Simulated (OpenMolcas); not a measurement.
# C9H10 (cyclopropylbenzene): a chain of runs

Wanted: a single-point energy (singlet C9H10, HF/ANO-XS-VDZ), then the energy (singlet C9H10, CASSCF(4,4)/ANO-XS-VDZ), then the energy (singlet C9H10, CASPT2(4,4)/ANO-XS-VDZ), then the energy (singlet C9H10, CASPT2(4,4)/ANO-XS-VDZ) of C9H10. 

The calculation is run with OpenMolcas 26.06.

## (1) The system as given

C9H10: 19 atoms, total charge 0, spin state singlet. SMILES: `c1ccc(C2CC2)cc1`. The shape is that of a GFN2-xTB optimisation. This is one conformer, not always the lowest.

Some bond lengths: C1–C2 1.384 Å, C2–C3 1.382 Å, C3–C4 1.392 Å, C4–C5 1.479 Å, C5–C6 1.507 Å, C5–C7 1.507 Å, C6–C7 1.492 Å, C4–C8 1.392 Å, C1–C9 1.384 Å, C8–C9 1.383 Å, C1–H10 1.080 Å, C2–H11 1.080 Å, C3–H12 1.081 Å, C5–H13 1.084 Å, C6–H14 1.079 Å, C6–H15 1.080 Å. Some angles: C1–C2–C3 120.2°, C2–C1–C9 119.5°, C2–C3–C4 121.0°, C3–C4–C5 119.5°, C3–C4–C8 118.3°, C5–C4–C8 122.2°, C4–C5–C6 121.1°, C4–C5–C7 121.1°, C6–C5–C7 59.3°, C5–C6–C7 60.3°.

## (2) The energy at HF/ANO-XS-VDZ (DKH2, RICD fitting) (run 1)

Contents of step1.input:

```
&GATEWAY
COORD
19
bohr
C      4.75976657    -0.88514772     2.14708793
C      4.10081907    -2.59650259     0.28113456
C      1.80060664    -2.38642174    -0.93887263
C      0.11168281    -0.46551513    -0.32276522
C     -2.33067482    -0.29901136    -1.67000767
C     -3.50028301     2.22371632    -2.28537808
C     -4.69092385     0.57156656    -0.33671140
C      0.79702979     1.24230595     1.55605718
C      3.09779024     1.03332114     2.77763284
H      6.55568669    -1.04654923     3.10289250
H      5.38494467    -4.10093246    -0.22548212
H      1.30030165    -3.73024378    -2.39456646
H     -2.58147927    -1.77148596    -3.07184430
H     -2.51840021     3.90370174    -1.67499655
H     -4.43102982     2.43037677    -4.08906498
H     -6.44578022    -0.36401794    -0.79224878
H     -4.53553167     1.10753069     1.62455975
H     -0.46889774     2.75531518     2.08013493
H      3.59435358     2.37799356     4.23243850
BASIS=ANO-XS-VDZ
GROUP=NoSym
RICD
&SEWARD
RELATIVISTIC=R02E00
&SCF
PRORBITALS=0
```

Launch:

```bash
$ export MOLCAS_MEM=1860
$ pymolcas step1.input > step1.log
```

Standard output:

```text
--- Start Module: gateway ---
[...]
--- Stop Module: gateway /rc=_RC_ALL_IS_WELL_ ---
--- Start Module: seward ---
[...]
      Basis functions          101
--- Stop Module: seward /rc=_RC_ALL_IS_WELL_ ---
--- Start Module: scf ---
[...]
       Convergence after  12 Iterations
[...]
::    Total SCF energy                               -346.6048941254
[...]
      Total spin, S                                     0.0000000000
[...]
      Total electronic charge=   64.000000
      Total            charge=   -0.000000
[...]
      Dipole Moment (debye):
      Origin of the operator (angstrom)=    0.2042   -0.0769    0.0595
                   X= -4.0999E-01               Y=  5.7448E-02               Z= -2.0282E-01           Total=  4.6100E-01
      Quadrupole Moment (debye*angstrom):
[...]
--- Stop Module: scf /rc=_RC_ALL_IS_WELL_ ---
[...]
```

It took 3.9 s on 1 thread of Arm Neoverse V2, shared host; peak memory 0.081 GiB.

## (3) A single-point energy at CASSCF(4,4)/ANO-XS-VDZ (DKH2, RICD fitting) (run 2)

Contents of step2.input:

```
&GATEWAY
COORD
19
bohr
C      4.75976657    -0.88514772     2.14708793
C      4.10081907    -2.59650259     0.28113456
C      1.80060664    -2.38642174    -0.93887263
C      0.11168281    -0.46551513    -0.32276522
C     -2.33067482    -0.29901136    -1.67000767
C     -3.50028301     2.22371632    -2.28537808
C     -4.69092385     0.57156656    -0.33671140
C      0.79702979     1.24230595     1.55605718
C      3.09779024     1.03332114     2.77763284
H      6.55568669    -1.04654923     3.10289250
H      5.38494467    -4.10093246    -0.22548212
H      1.30030165    -3.73024378    -2.39456646
H     -2.58147927    -1.77148596    -3.07184430
H     -2.51840021     3.90370174    -1.67499655
H     -4.43102982     2.43037677    -4.08906498
H     -6.44578022    -0.36401794    -0.79224878
H     -4.53553167     1.10753069     1.62455975
H     -0.46889774     2.75531518     2.08013493
H      3.59435358     2.37799356     4.23243850
BASIS = ANO-XS-VDZ
GROUP = NoSym
RICD
&SEWARD
RELATIVISTIC = R02E00
&RASSCF
FILEORB = $CurrDir/step1.ScfOrb
SPIN = 1
NACTEL = 4 0 0
INACTIVE = 30
RAS2 = 4
ORBLISTING = Nothing
ORBAPPEAR = Compact
```

Launch:

```bash
$ export MOLCAS_MEM=1860
$ pymolcas step2.input > step2.log
```

Standard output:

```text
--- Start Module: gateway ---
[...]
--- Stop Module: gateway /rc=_RC_ALL_IS_WELL_ ---
--- Start Module: seward ---
[...]
      Basis functions          101
--- Stop Module: seward /rc=_RC_ALL_IS_WELL_ ---
--- Start Module: rasscf ---
[...]
      Number of active orbitals                  4
[...]
      Spin quantum number                      0.0
[...]
      Active orbitals                            4
[...]
      Number of CSFs                            20
[...]
      Number of root(s) required                 1
[...]
      Convergence after 43 iterations
[...]
      printout of CI-coefficients larger than  0.05 for root  1
      energy=    -346.646076
      conf/sym  1111     Coeff  Weight
             1  2200  -0.96760 0.93625
             8  2002   0.13418 0.01800
            10  udud  -0.09464 0.00896
            12  0220   0.13898 0.01932
            15  uudd  -0.10319 0.01065
      Natural orbitals and occupation numbers for root  1
      sym 1:   1.934228   1.936340   0.066138   0.063294
      ************************************************************************************************************************
      *                                                    Final results                                                     *
[...]
::    RASSCF root number  1 Total energy:   -346.64607598
[...]
      Total electronic charge=   64.000000
      Total            charge=   -0.000000
[...]
      Dipole Moment (debye):
      Origin of the operator (angstrom)=    0.2042   -0.0769    0.0595
                   X= -3.4949E-01               Y=  8.2559E-02               Z= -1.4435E-01           Total=  3.8704E-01
      Quadrupole Moment (debye*angstrom):
[...]
--- Stop Module: rasscf /rc=_RC_ALL_IS_WELL_ ---
[...]
```

Run time: 11 s. Hardware: 1 thread of Arm Neoverse V2, shared host; peak memory 0.081 GiB.

Run 3 isn't shown in full; the table further down has it.

## (4) The distorted shape: a single-point energy at CASPT2(4,4)/ANO-XS-VDZ (DKH2, RICD fitting, ipea shift 0.25 Eh, pt2 variant SS) (run 4)

Contents of step4.input:

```
>>> EXPORT MOLCAS_PRINT=2
&GATEWAY
Coord
19
angstrom
C        2.585773      -0.548493       1.108447
C        2.237073      -1.454103       0.121027
C        1.019853      -1.342933      -0.524573
C        0.126113      -0.326433      -0.198543
C       -1.166327      -0.238323      -0.911473
C       -1.785257       1.096647      -1.237113
C       -2.415317       0.222367      -0.205923
C        0.488783       0.577307       0.795687
C        1.706293       0.466717       1.442117
H        3.536133      -0.633903       1.614237
H        2.916603      -2.250213      -0.147063
H        0.755103      -2.054053      -1.294893
H       -1.299047      -1.017523      -1.653293
H       -1.265667       1.985657      -0.914113
H       -2.277787       1.206007      -2.191583
H       -3.343947      -0.272723      -0.446983
H       -2.333087       0.505987       0.831937
H       -0.248130       1.458050       1.100760
H        1.969063       1.178287       2.211967
Basis
ANO-XS-VDZ
Group
NoSym
RICD
&SEWARD
Relativistic
R02E00
&RASSCF
FileOrb
$CurrDir/step2.RasOrb
Spin
1
Nactel
4 0 0
Inactive
30
Ras2
4
OrbListing
Nothing
OrbAppear
Compact
&CASPT2
Imaginary
0.2
```

Launch:

```bash
$ export MOLCAS_MEM=1860
$ pymolcas step4.input > step4.log
```

Standard output:

```text
--- Start Module: gateway ---
[...]
--- Stop Module: gateway /rc=_RC_ALL_IS_WELL_ ---
[...]
      Basis functions          101
[...]
--- Start Module: rasscf ---
[...]
      Number of active orbitals                  4
[...]
      Spin quantum number                      0.0
[...]
      Active orbitals                            4
[...]
      Number of CSFs                            20
[...]
      Number of root(s) required                 1
[...]
      Convergence after 19 iterations
[...]
      printout of CI-coefficients larger than  0.05 for root  1
      energy=    -346.638561
      conf/sym  1111     Coeff  Weight
             1  2200  -0.96759 0.93624
             8  2002   0.13476 0.01816
            10  udud  -0.09377 0.00879
            12  0220   0.13920 0.01938
            15  uudd  -0.10321 0.01065
      Natural orbitals and occupation numbers for root  1
      sym 1:   1.934282   1.936253   0.066038   0.063427
      ************************************************************************************************************************
      *                                                    Final results                                                     *
[...]
::    RASSCF root number  1 Total energy:   -346.63856080
[...]
      Total electronic charge=   64.000000
      Total            charge=   -0.000000
[...]
      Dipole Moment (debye):
      Origin of the operator (angstrom)=    0.2707   -0.1563    0.0320
                   X= -2.8488E-01               Y=  1.8137E-02               Z= -1.6016E-01           Total=  3.2732E-01
      Quadrupole Moment (debye*angstrom):
[...]
--- Stop Module: rasscf /rc=_RC_ALL_IS_WELL_ ---
[...]
--- Start Module: caspt2 ---
[...]
      E2 (Variational):          -0.7312055476
      Total energy:            -347.3697663496
[...]
      Reference weight:           0.77547
[...]
::    CASPT2 Root  1     Total energy:   -347.36976635
[...]
--- Stop Module: caspt2 /rc=_RC_ALL_IS_WELL_ ---
[...]
```

Run time: 8.4 s. Hardware: 1 thread of Arm Neoverse V2, shared host; peak memory 0.081 GiB.

## (5) The series

```
run                                                                            level      active rule  inactive        partner  energy (Eh)  dipole moment (D) of the reference  wall time
  1                                               HF/ANO-XS-VDZ (DKH2, RICD fitting)                –         –           base  -346.604894                                0.46      3.9 s
  2                                      CASSCF(4,4)/ANO-XS-VDZ (DKH2, RICD fitting)  frontier window        30           base  -346.646076                                0.39       11 s
  3  CASPT2(4,4)/ANO-XS-VDZ (DKH2, RICD fitting, ipea shift 0.25 Eh, pt2 variant SS)  frontier window        30           base  -347.374250                                0.39      5.7 s
  4  CASPT2(4,4)/ANO-XS-VDZ (DKH2, RICD fitting, ipea shift 0.25 Eh, pt2 variant SS)  frontier window        30  C8–H18 1.19 Å  -347.369766                                0.33      8.4 s
```

## (6) Outcome

```
                                                          quantity          value
                                     distorted shape: total energy  -347.36977 Eh
                   distorted shape: dipole moment (CASSCF density)         0.33 D
energy change with the C8–H18 bond stretched from 1.080 to 1.188 Å       0.122 eV
```

With the C8–H18 bond stretched from 1.080 to 1.188 Å the energy rises by 0.12 eV (2.8 kcal/mol). The first shape isn't relaxed at this level, so the change isn't measured from a minimum. Below the HF energy at the same shape and in the same basis (ANO-XS-VDZ): CASSCF(4,4) -41.2 mEh; CASPT2(4,4) -769.4 mEh. Active-space methods hold only the correlation inside their space unless a perturbation or CI step follows. All runs together took 29 s, the longest 11 s.
